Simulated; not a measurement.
Debugging an active-space calculation of B₂H₄Se, SMILES BB[SeH] (the Python package of the program (0.2.0)).

The script, `run_cas.py`:
```python
import dft

BASIS = "def-2SVP"

GEOMETRY = """
B    -0.99040    0.33000   -0.52670
B     0.15560    0.20690    0.59190
Se    1.10540   -1.53660    0.76140
H    -1.24700   -0.52250   -1.24260
H    -1.60890    1.39540   -0.66360
H     0.44220    1.13580    1.28880
H     2.20430   -1.07700   -0.25500
"""


def main() -> None:
    geometry = dft.Crystal.molecule()
    for line in GEOMETRY.strip().splitlines():
        symbol, *xyz = line.split()
        geometry = geometry.atom(symbol, [float(v) for v in xyz])

    model = (
        geometry.calculation()
        .basis(gaussian=BASIS)
        .correlation(active_electrons=6, active_orbitals=6)
    )
    for method in [None]:
        data = (model if method is None else model.correlation(method)).run().report
        space = data["configurations"]
        state = space["states"][0]
        print(method or "casscf", f"total {data['free_energy_ev'] / 27.211386246:.6f} Ha, active-space state {state['energy']['hartree']:.6f} Ha, mean field {data['reference_energy_ev'] / 27.211386246:.6f} Ha")
        print("  determinants", state["n_determinants"], " natural occupations", [round(n, 3) for n in space["natural_occupations"]])
    print("effectively unpaired electrons, sum of min(n, 2 - n):", round(sum(min(n, 2 - n) for n in space["natural_occupations"]), 3))


if __name__ == "__main__":
    main()
```

`python run_cas.py` gives:
```text
Traceback (most recent call last):
  File "run_cas.py", line 37, in <module>
    main()
    ~~~~^^
  File "run_cas.py", line 28, in main
    data = (model if method is None else model.correlation(method)).run().report
           ~~~~~~~~~~~~~~~~~~~~~~~~~~~~~~~~~~~~~~~~~~~~~~~~~~~~~~~~~~~~^^
  ...
dft.GaussianBasisError: pseudopotentials/gaussian/def-2svp.bse can't be read: No such file or directory (os error 2)
```
(Library frames cut from the traceback.)

What is wrong, and how is it mended?

The fault: the library has no basis set of that name. The change:

The script, `run_cas.py`:
```python
import dft

BASIS = "def2-SVP"

GEOMETRY = """
B    -0.99040    0.33000   -0.52670
B     0.15560    0.20690    0.59190
Se    1.10540   -1.53660    0.76140
H    -1.24700   -0.52250   -1.24260
H    -1.60890    1.39540   -0.66360
H     0.44220    1.13580    1.28880
H     2.20430   -1.07700   -0.25500
"""


def main() -> None:
    geometry = dft.Crystal.molecule()
    for line in GEOMETRY.strip().splitlines():
        symbol, *xyz = line.split()
        geometry = geometry.atom(symbol, [float(v) for v in xyz])

    model = (
        geometry.calculation()
        .basis(gaussian=BASIS)
        .correlation(active_electrons=6, active_orbitals=6)
    )
    for method in [None]:
        data = (model if method is None else model.correlation(method)).run().report
        space = data["configurations"]
        state = space["states"][0]
        print(method or "casscf", f"total {data['free_energy_ev'] / 27.211386246:.6f} Ha, active-space state {state['energy']['hartree']:.6f} Ha, mean field {data['reference_energy_ev'] / 27.211386246:.6f} Ha")
        print("  determinants", state["n_determinants"], " natural occupations", [round(n, 3) for n in space["natural_occupations"]])
    print("effectively unpaired electrons, sum of min(n, 2 - n):", round(sum(min(n, 2 - n) for n in space["natural_occupations"]), 3))


if __name__ == "__main__":
    main()
```

The mended script runs so:

```console
$ python run_cas.py
casscf total -2451.173488 Ha, active-space state -2451.173488 Ha, mean field -2451.127641 Ha
  determinants 400  natural occupations [1.983, 1.978, 1.963, 0.038, 0.022, 0.016]
effectively unpaired electrons, sum of min(n, 2 - n): 0.153
```

Notes:
- Total energies depend on the basis set; only differences at equal settings carry meaning.
- The geometry is a force-field or estimated start, not a minimum of this method, and the basis set is short of its limit. The active space starts as a window about the frontier orbitals and is then optimised, not chosen by chemistry.
- Hardware and time: 7.7 s on 1 thread of Arm Neoverse V1 (shared host), peak memory 0.24 GiB.
